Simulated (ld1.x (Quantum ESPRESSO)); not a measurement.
# Pseudopotential generation for F: TM, LDA (PW92)

Task: generate the file, and judge it by its errors in other configurations, its logarithmic derivatives, its ghosts and its cutoff.

Program: ld1.x (Quantum ESPRESSO) 7.5. Reference atom: LDA (PW92), scalar-relativistic, spherical and spin-unpolarised. All values are calculated.

## (1) Starting point

The settings as typed:

```
element                 : fluorine (F, Z = 9)
type                    : norm-conserving Troullier–Martins (Kleinman–Bylander form)
frozen core             : [He]
valence charge          : 7
reference configuration : 2s2 2p5
partial waves           : 2s (bound): rc 0.75 bohr; 2p (bound): rc 1.90 bohr; 3d channel at -0.05 Ry: rc 2.00 bohr
local potential         : all-electron potential smoothed inside 0.60 bohr (lloc = -1)
core correction         : not asked for
```

The nodes and maxima of the atom's own shells, from an earlier all-electron run, set the scale for the radii.

All-electron outer shells of the reference configuration (LDA (PW92), scalar-relativistic, ld1.x):

```
shell  level (eV)  outermost node (bohr)  outermost maximum (bohr)
   1s     -658.94                      –                      0.12
   2s      -29.65                   0.24                      0.77
   2p      -11.30                      –                      0.71
```

## (2) Generation

The input, F.in:

```
 &input
   title='F', zed=9., rel=1, dft='PW', iswitch=3,
   config='[He] 2s2 2p5 3d-2',
   nld=3, rlderiv=2.20, eminld=-4.0, emaxld=5.0, deld=0.02
 /
 &inputp
   pseudotype=2, tm=.true., lloc=-1, rcloc=0.60,
   nlcc=.false.,
   file_pseudopw='F.UPF', file_wfcaegen='ae.wfc', file_wfcncgen='nc.wfc', file_beta='beta', file_chi='chi'
 /
3
2S  1  0   2.00   0.00  0.75  0.75  0.0
2P  2  1   5.00   0.00  1.90  1.90  0.0
3D  3  2  -2.00  -0.05  2.00  2.00  0.0
 &test
   configts(1)='2s2 2p5'
 /
```

The run is started by

```bash
$ ld1.x < F.in > F.out
```

What the program wrote to F.out (without the banner and most projector matrices):

```text
     Program LD1 v.7.5
     --------------------------- All-electron run ----------------------------

     F
     scalar relativistic calculation

     atomic number is  9.00
     dft =PW   lsd =0 sic =0 latt =0  beta=0.20 tr2=1.0E-14
     Exchange-correlation= PW
                           (   1   4   0   0   0   0   0)
     mesh =1105 r(mesh) =  99.76081 a.u. xmin = -7.00 dx = 0.01250
     1 Ry =  13.60569312 eV, c = 137.03599908

     n l     nl                  e(Ry)          e(Ha)          e(eV)
     1 0     1S 1( 2.00)       -48.4315       -24.2158      -658.9448
     2 0     2S 1( 2.00)        -2.1792        -1.0896       -29.6490
     2 1     2P 1( 5.00)        -0.8302        -0.4151       -11.2953

     final scf error:  5.0E-15 reached in  40 iterations

     Etot =    -198.377594 Ry,     -99.188797 Ha,   -2699.064669 eV

     Ekin =     197.872565 Ry,      98.936283 Ha,    2692.193401 eV
     Encl =    -476.135291 Ry,    -238.067645 Ha,   -6478.150648 eV
     Eh   =      99.142751 Ry,      49.571376 Ha,    1348.905851 eV
     Exc  =     -19.257620 Ry,      -9.628810 Ha,    -262.013274 eV

     normalization and overlap integrals

     s(1S/1S) =  1.000000  <r> =   0.1772  <r2> =    0.0424  r(max) =   0.1154
     s(2S/2S) =  1.000000  <r> =   1.0100  <r2> =    1.2456  r(max) =   0.7713
     s(2P/2P) =  1.000000  <r> =   1.1044  <r2> =    1.6353  r(max) =   0.7066

     ------------------------ End of All-electron run ------------------------

     --------------------- Generating NC pseudopotential ---------------------

      Generating local potential from pseudized AE potential:
      Matching radius rcloc =   0.6000

      Local pseudo, rcloc= 0.593 Estimated cut-off energy=    68.01 Ry

      Wfc   2S  rcut= 0.743  Using Troullier-Martins method

      Wfc   2P  rcut= 1.921  Using Troullier-Martins method

      Wfc   3D  rcut= 2.019  Using Troullier-Martins method

     ------------------- End of pseudopotential generation -------------------

     [... the all-electron block is printed once more ...]


     Computing logarithmic derivative in   2.19031
     Computing logarithmic derivative in   2.19031
     Computing the partial wave expansion
     R is outside the sphere for l=    0 j= 0.00
     R is outside the sphere for l=    1 j= 0.00
     R is outside the sphere for l=    2 j= 0.00

     ---------------------- Testing the pseudopotential ----------------------

     F
     scalar relativistic calculation

     atomic number is  9.00   valence charge is  7.00
     dft =PW   lsd =0 sic =0 latt =0  beta=0.20 tr2=1.0E-14
     mesh =1105 r(mesh) =  99.76081 xmin = -7.00 dx = 0.01250

     n l     nl             e AE (Ry)        e PS (Ry)    De AE-PS (Ry)
     1 0     2S   1( 2.00)       -2.17916       -2.17923        0.00006
     2 1     2P   1( 5.00)       -0.83019       -0.83019        0.00000

     eps = 5.6E-16  iter =  6

     Etot =    -198.377594 Ry,     -99.188797 Ha,   -2699.064669 eV
     Etotps =   -46.301373 Ry,     -23.150686 Ha,    -629.962268 eV

     Ekin =      28.500595 Ry,      14.250298 Ha,     387.770353 eV
     Encl =    -107.242575 Ry,     -53.621288 Ha,   -1459.109568 eV
     Ehrt =      40.420639 Ry,      20.210319 Ha,     549.950804 eV
     Ecxc =      -8.424941 Ry,      -4.212470 Ha,    -114.627160 eV
     Epseu=       0.444910 Ry,       0.222455 Ha,       6.053304 eV

     ---------------------- End of pseudopotential test ----------------------
```

Run time: 2 s. Hardware: 1 thread of Intel Xeon Platinum 8488C, shared host. This counts the later configuration tests of the new file too.

All-electron and pseudo partial waves u(r) = r·R(r), from the program's wave files:

```tsv
r (bohr)	2s AE	2s PS	2p AE	2p PS
0.100	-0.4493	0.1179	0.1392	0.0389
0.200	-0.1785	0.2521	0.3756	0.1492
0.300	0.2227	0.4166	0.5869	0.3125
0.400	0.5655	0.6114	0.7415	0.5017
0.500	0.8049	0.8046	0.8391	0.6863
0.600	0.9464	0.9449	0.8895	0.8390
0.700	1.0103	1.0103	0.9043	0.9414
0.800	1.0185	1.0185	0.8940	0.9877
0.900	0.9893	0.9893	0.8669	0.9831
1.000	0.9368	0.9368	0.8293	0.9407
1.100	0.8712	0.8712	0.7855	0.8759
1.200	0.7994	0.7994	0.7387	0.8025
1.300	0.7262	0.7262	0.6909	0.7300
1.400	0.6545	0.6545	0.6435	0.6640
1.500	0.5863	0.5863	0.5975	0.6061
1.600	0.5227	0.5227	0.5533	0.5560
1.700	0.4641	0.4641	0.5113	0.5118
1.800	0.4107	0.4107	0.4718	0.4718
1.900	0.3624	0.3624	0.4347	0.4347
2.000	0.3191	0.3191	0.4000	0.4000
2.100	0.2803	0.2803	0.3678	0.3678
2.200	0.2459	0.2459	0.3378	0.3378
2.300	0.2154	0.2154	0.3101	0.3101
2.400	0.1883	0.1883	0.2845	0.2845
2.500	0.1645	0.1645	0.2608	0.2608
2.600	0.1436	0.1436	0.2390	0.2390
```

## (3) Configuration tests

The input, F.test.in:

```
 &input
   title='F', zed=9., rel=1, dft='PW', iswitch=2,
   config='[He] 2s2 2p5 3d-2'
 /
 &test
   file_pseudo='F.UPF', nconf=10,
   configts(1)='2s2 2p5',
   configts(2)='2s2 2p4',
   configts(3)='2s2 2p3',
   configts(4)='2s2 2p2',
   configts(5)='2s2 2p1',
   configts(6)='2s2 2p4.5',
   configts(7)='2s2 2p5.3',
   configts(8)='2s1 2p6',
   configts(9)='2s2 2p5', lsdts(9)=1,
   configts(10)='2s2 2p4', lsdts(10)=1
 /
```

The run is started by

```bash
$ ld1.x < F.test.in > F.test.out
```

F.test.out, the pseudopotential blocks, each with the warnings that came before it:

```text
     ---------------------- Testing the pseudopotential ----------------------

     F
     scalar relativistic calculation

     atomic number is  9.00   valence charge is  7.00
     dft =PW   lsd =0 sic =0 latt =0  beta=0.20 tr2=1.0E-14
     mesh =1105 r(mesh) =  99.76081 xmin = -7.00 dx = 0.01250

     n l     nl             e AE (Ry)        e PS (Ry)    De AE-PS (Ry)
     1 0     2S   1( 2.00)       -2.17916       -2.17923        0.00006
     2 1     2P   1( 5.00)       -0.83019       -0.83019        0.00000

     eps = 1.4E-16  iter =  4

     Etot =    -198.377594 Ry,     -99.188797 Ha,   -2699.064669 eV
     Etotps =   -46.301373 Ry,     -23.150686 Ha,    -629.962267 eV

     Ekin =      28.500595 Ry,      14.250298 Ha,     387.770356 eV
     Encl =    -107.242576 Ry,     -53.621288 Ha,   -1459.109573 eV
     Ehrt =      40.420639 Ry,      20.210319 Ha,     549.950806 eV
     Ecxc =      -8.424941 Ry,      -4.212470 Ha,    -114.627161 eV
     Epseu=       0.444910 Ry,       0.222455 Ha,       6.053304 eV

     ---------------------- End of pseudopotential test ----------------------

     ---------------------- Testing the pseudopotential ----------------------

     F
     [...]
     n l     nl             e AE (Ry)        e PS (Ry)    De AE-PS (Ry)
     1 0     2S   1( 2.00)       -3.46006       -3.46277        0.00271
     2 1     2P   1( 4.00)       -2.09172       -2.07254       -0.01918  !

     eps = 4.4E-15  iter =  7

     Etot =    -196.940115 Ry,     -98.470057 Ha,   -2679.506764 eV
     Etotps =   -44.870549 Ry,     -22.435275 Ha,    -610.494921 eV
     dEtot_ae =       1.437480 Ry
     dEtot_ps =       1.430824 Ry,   Delta E=       0.006656 Ry

     [...]
     ---------------------- End of pseudopotential test ----------------------

     Warning: n=2, l=1 expected 0 nodes, found 1
     ---------------------- Testing the pseudopotential ----------------------

     F
     [...]
     n l     nl             e AE (Ry)        e PS (Ry)    De AE-PS (Ry)
     1 0     2S   1( 2.00)       -4.96952       -4.95063       -0.01889  !
     2 1     2P   1( 3.00)       -3.61028       -3.52410       -0.08619  !

     eps = 8.6E-17  iter =  7

     Etot =    -194.109079 Ry,     -97.054540 Ha,   -2640.988564 eV
     Etotps =   -42.086984 Ry,     -21.043492 Ha,    -572.622592 eV
     dEtot_ae =       4.268515 Ry
     dEtot_ps =       4.214388 Ry,   Delta E=       0.054127 Ry

     [...]
     ---------------------- End of pseudopotential test ----------------------

     ---------------------- Testing the pseudopotential ----------------------

     F
     [...]
     n l     nl             e AE (Ry)        e PS (Ry)    De AE-PS (Ry)
     1 0     2S   1( 2.00)       -6.67111       -6.58944       -0.08167  !
     2 1     2P   1( 2.00)       -5.35437       -5.12937       -0.22500  !

     eps = 4.8E-17  iter =  7

     Etot =    -189.644761 Ry,     -94.822381 Ha,   -2580.248426 eV
     Etotps =   -37.771279 Ry,     -18.885640 Ha,    -513.904435 eV
     dEtot_ae =       8.732833 Ry
     dEtot_ps =       8.530093 Ry,   Delta E=       0.202739 Ry

     [...]
     ---------------------- End of pseudopotential test ----------------------

     ---------------------- Testing the pseudopotential ----------------------

     F
     [...]
     n l     nl             e AE (Ry)        e PS (Ry)    De AE-PS (Ry)
     1 0     2S   1( 2.00)       -8.54051       -8.34239       -0.19812  !
     2 1     2P   1( 1.00)       -7.30165       -6.84896       -0.45269  !

     eps = 1.0E-17  iter =  7

     Etot =    -183.332949 Ry,     -91.666474 Ha,   -2494.371840 eV
     Etotps =   -31.790180 Ry,     -15.895090 Ha,    -432.527431 eV
     dEtot_ae =      15.044645 Ry
     dEtot_ps =      14.511193 Ry,   Delta E=       0.533453 Ry

     [...]
     ---------------------- End of pseudopotential test ----------------------

     ---------------------- Testing the pseudopotential ----------------------

     F
     [...]
     n l     nl             e AE (Ry)        e PS (Ry)    De AE-PS (Ry)
     1 0     2S   1( 2.00)       -2.78764       -2.79085        0.00320
     2 1     2P   1( 4.50)       -1.42591       -1.42059       -0.00533  !

     eps = 9.1E-15  iter =  8

     Etot =    -197.816709 Ry,     -98.908354 Ha,   -2691.433431 eV
     Etotps =   -45.741496 Ry,     -22.870748 Ha,    -622.344764 eV
     dEtot_ae =       0.560886 Ry
     dEtot_ps =       0.559876 Ry,   Delta E=       0.001009 Ry

     [...]
     ---------------------- End of pseudopotential test ----------------------

     ---------------------- Testing the pseudopotential ----------------------

     F
     [...]
     n l     nl             e AE (Ry)        e PS (Ry)    De AE-PS (Ry)
     1 0     2S   1( 2.00)       -1.84976       -1.84727       -0.00249
     2 1     2P   1( 5.30)       -0.51071       -0.51131        0.00060

     eps = 8.3E-15  iter =  8

     Etot =    -198.577940 Ry,     -99.288970 Ha,   -2701.790515 eV
     Etotps =   -46.501863 Ry,     -23.250931 Ha,    -632.690075 eV
     dEtot_ae =      -0.200346 Ry
     dEtot_ps =      -0.200490 Ry,   Delta E=       0.000144 Ry

     [...]
     ---------------------- End of pseudopotential test ----------------------

     ---------------------- Testing the pseudopotential ----------------------

     F
     [...]
     n l     nl             e AE (Ry)        e PS (Ry)    De AE-PS (Ry)
     1 0     2S   1( 1.00)       -2.21471       -2.22714        0.01242  !
     2 1     2P   1( 6.00)       -0.86015       -0.87220        0.01205  !

     eps = 2.9E-16  iter =  9

     Etot =    -197.025824 Ry,     -98.512912 Ha,   -2680.672904 eV
     Etotps =   -44.949340 Ry,     -22.474670 Ha,    -611.566928 eV
     dEtot_ae =       1.351770 Ry
     dEtot_ps =       1.352032 Ry,   Delta E=      -0.000263 Ry

     [...]
     ---------------------- End of pseudopotential test ----------------------

     ---------------------- Testing the pseudopotential ----------------------

     F
     [...]
     n l     nl             e AE (Ry)        e PS (Ry)    De AE-PS (Ry)
     1 0     2S   1( 1.00)       -2.23352       -2.23657        0.00305
     2 1     2P   1( 3.00)       -0.88314       -0.88263       -0.00051
     1 0     2S   2( 1.00)       -2.11374       -2.11086       -0.00288
     2 1     2P   2( 2.00)       -0.76702       -0.76820        0.00118

     eps = 1.0E-15  iter = 14

     Etot =    -198.406610 Ry,     -99.203305 Ha,   -2699.459451 eV
     Etotps =   -46.329953 Ry,     -23.164977 Ha,    -630.351125 eV
     dEtot_ae =      -0.029016 Ry
     dEtot_ps =      -0.028581 Ry,   Delta E=      -0.000435 Ry

     [...]
     ---------------------- End of pseudopotential test ----------------------

     ---------------------- Testing the pseudopotential ----------------------

     F
     [...]
     n l     nl             e AE (Ry)        e PS (Ry)    De AE-PS (Ry)
     1 0     2S   1( 1.00)       -3.57113       -3.58177        0.01063  !
     2 1     2P   1( 3.00)       -2.20563       -2.18581       -0.01982  !
     1 0     2S   2( 1.00)       -3.29539       -3.29153       -0.00385
     2 1     2P   2( 1.00)       -1.92429       -1.91112       -0.01318  !

     eps = 2.4E-16  iter = 12

     Etot =    -197.080076 Ry,     -98.540038 Ha,   -2681.411028 eV
     Etotps =   -45.006934 Ry,     -22.503467 Ha,    -612.350534 eV
     dEtot_ae =       1.297519 Ry
     dEtot_ps =       1.294439 Ry,   Delta E=       0.003080 Ry

     [...]
     ---------------------- End of pseudopotential test ----------------------
```

Excitation and ionisation energies from 2s2 2p5, with the error of the potential. Spin-polarised rows fill open shells by Hund's rule and count from the unpolarised reference. A star marks tests that logged a warning.

```tsv
valence configuration	charge	ΔE all-electron (eV)	error AE − PS (meV)
2s2 2p4	+1	19.558	+91
2s2 2p3 *	+2	58.076	+736
2s2 2p2	+3	118.816	+2758
2s2 2p1	+4	204.693	+7258
2s2 2p4.5	+0.5	7.631	+14
2s2 2p5.3	-0.3	-2.726	+2.0
2s1 2p6	0	18.392	-3.6
2s2 2p5 (spin-polarised)	0	-0.395	-5.9
2s2 2p4 (spin-polarised)	+1	17.654	+42
```

## (4) Does it scatter like the atom?

Taken from the files of the generation run. The phase is arctan(r·u′/u) with u = r·R, unwrapped, with energies in Ry. A pole is an energy at which the radial function vanishes at the test radius. The pseudo phase is shifted by a multiple of π to meet the all-electron one at the reference energy. Levels narrower than the energy grid can be missing from the poles. The last column is the largest difference on the grid between −1 and +1 Ry.

| channel | radius (bohr) | reference (Ry) | poles AE | poles PS | window around the reference with phases within 0.05 rad (Ry) | largest difference near zero (rad) |
| --- | --- | --- | --- | --- | --- | --- |
| s | 2.19 | -2.18 | -1.99 | -1.99 | the whole range | 0.003 |
| p | 2.19 | -0.83 | -0.55 | -0.55 | below 1.3 | 0.021 |
| d | 2.19 | -0.05 | 4.71 | 2.97, 4.95 | below 2.8 | 0.000 |

Phases (rad) along the scan:

```tsv
E (Ry)	p AE	p PS	s AE	s PS
-4.00	1.337	1.337	1.308	1.308
-3.52	1.319	1.320	1.275	1.275
-3.04	1.297	1.297	1.213	1.213
-2.56	1.265	1.266	0.970	0.970
-2.08	1.214	1.216	-1.469	-1.469
-1.60	1.109	1.111	-1.742	-1.742
-1.12	0.589	0.594	-1.827	-1.827
-0.64	-1.488	-1.487	-1.895	-1.895
-0.16	-1.756	-1.752	-1.975	-1.976
0.32	-1.877	-1.867	-2.091	-2.092
0.80	-1.998	-1.976	-2.291	-2.294
1.28	-2.180	-2.130	-2.691	-2.700
1.76	-2.538	-2.403	-3.397	-3.413
2.24	-3.260	-2.954	-3.993	-4.004
2.72	-3.956	-3.691	-4.291	-4.298
3.20	-4.291	-4.140	-4.446	-4.451
3.68	-4.455	-4.358	-4.538	-4.543
4.16	-4.551	-4.479	-4.601	-4.605
4.64	-4.615	-4.556	-4.647	-4.651
```

## (5) Plane-wave convergence, by spherical Bessel functions

This step uses the generator's waves and projectors in a separate script. Basis: spherical Bessel functions vanishing at 20 bohr, q² up to the cutoff; potential fixed at the reference.

All-electron valence levels (Ry): 2s -2.1792, 2p -0.8302. The lowest levels of each channel (Ry) by cutoff; the last column sums, over occupied levels, occupation times the distance from the level at 400 Ry. A positive value is a state of the box, at any cutoff.

```tsv
cutoff (Ry)	s #1	p #1	d #1	f #1	Σ f·Δε (mRy)
8	-1.9137	-0.0384	0.0809	0.1213	4489.8
18	-1.9934	-0.4680	0.0809	0.1213	2182.6
30	-2.0219	-0.7838	0.0809	0.1213	546.5
50	-2.1163	-0.8298	0.0809	0.1213	127.7
80	-2.1669	-0.8301	0.0809	0.1213	25.1
100	-2.1743	-0.8302	0.0809	0.1213	9.9
120	-2.1750	-0.8302	0.0809	0.1213	8.3
180	-2.1770	-0.8302	0.0809	0.1213	4.4
230	-2.1787	-0.8302	0.0809	0.1213	0.9
300	-2.1791	-0.8302	0.0809	0.1213	0.2
400	-2.1792	-0.8302	0.0809	0.1213	0.0
```

The sum stays within 10 mRy from 100 Ry and within 1 mRy from 230 Ry. The sum leaves out empty levels, which can need more. Ghost test: no level below the all-electron spectrum of its channel (s, p, d, f tested).

## (6) Outcome

```
                                                quantity                   value
               cutoffs for 10 and 1 mRy, occupied levels       100 Ry and 230 Ry
                                            bound ghosts              none found
         largest test error (AE − PS), unpolarised tests  +7258 meV, for 2s2 2p1
largest phase difference near zero energy, channels read               0.021 rad
```

By total energies transferability is poor: the largest error is 7258 meV on 204.7 eV, for 2s2 2p1. That test lies far up in energy; among those under 40 eV, nearer to bonding, the largest error is 91 meV. It counts as hard, with 100 Ry needed at the looser tolerance. The slowest level is 2s: taken alone it needs 230 Ry to come within 1 mRy, against 50 Ry for 2p. No bound ghost shows below the valence levels. Near zero energy the phases of the channels with partial waves agree within 0.021 rad. All of this concerns the isolated atom, not yet a solid.
